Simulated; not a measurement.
# Ionising americium step by step, Am⁷²⁺ to Am⁹⁴⁺

An exercise on one series of results from a longer session: the logs are not shown, and one member is left open.

Program: a radial shooting solver on a logarithmic mesh, Libxc functionals. Level of theory: non-relativistic Kohn-Sham, PBE, spin-polarised, spherical densities, point nucleus; open shells are filled with parallel spins first. These are calculated values, not measurements, unless marked.

## The system

| Item | Value |
| --- | --- |
| element | americium (Z = 95) |
| charges | 72 to 94 |
| first configuration | [Ar] 3d5 |
| last configuration | 1s1 |

Outer shells as boxes (Hund's rule):

Am⁷²⁺
```
[Ar] core
3d [↑ ][↑ ][↑ ][↑ ][↑ ]
```

Am⁹⁴⁺
```
1s [↑ ]
```

The first run:

Settings of this run:

```text
Z 95
configuration [Ar] 3d5
relativity non-relativistic
functional pbe,pbe
spin polarised
nucleus point
```

Among the steps run: Am⁷²⁺, [Ar] 3d5.

One table of the session follows, with a row left open; its other results are not shown here.

It belongs to the step «Am⁷²⁺, [Ar] 3d5». From the orbitals of this run (lengths in bohr):

```
  level      <r>  outermost maximum (interpolated)  90 % within  nodes
  2p up        ?                                 ?            ?      ?
2p down  0.05568                            0.0440       0.0896      0
  3s up   0.1575                             0.150        0.228      2
3s down   0.1578                             0.150        0.228      2
  3p up   0.1484                             0.140        0.219      1
3p down   0.1488                             0.140        0.220      1
  3d up   0.1275                             0.108        0.194      0
3d down   0.1278                             0.108        0.194      0
```

Q: Estimate the row for 2p up from the others.

As computed: <r>: 0.05574; outermost maximum (interpolated): 0.0441; 90 % within: 0.0897; nodes: 0. In the column «<r>» it lies between 2p down (0.05568) and 3d up (0.1275).

To keep in mind: Relativity is left out here, which matters for elements this heavy. Open shells are spherical and high-spin; term and fine-structure splittings are not resolved.

Timing: 23 timed runs behind this took 0.04 to 0.17 s of wall time each (median 0.1 s), on one thread (processor not recorded).
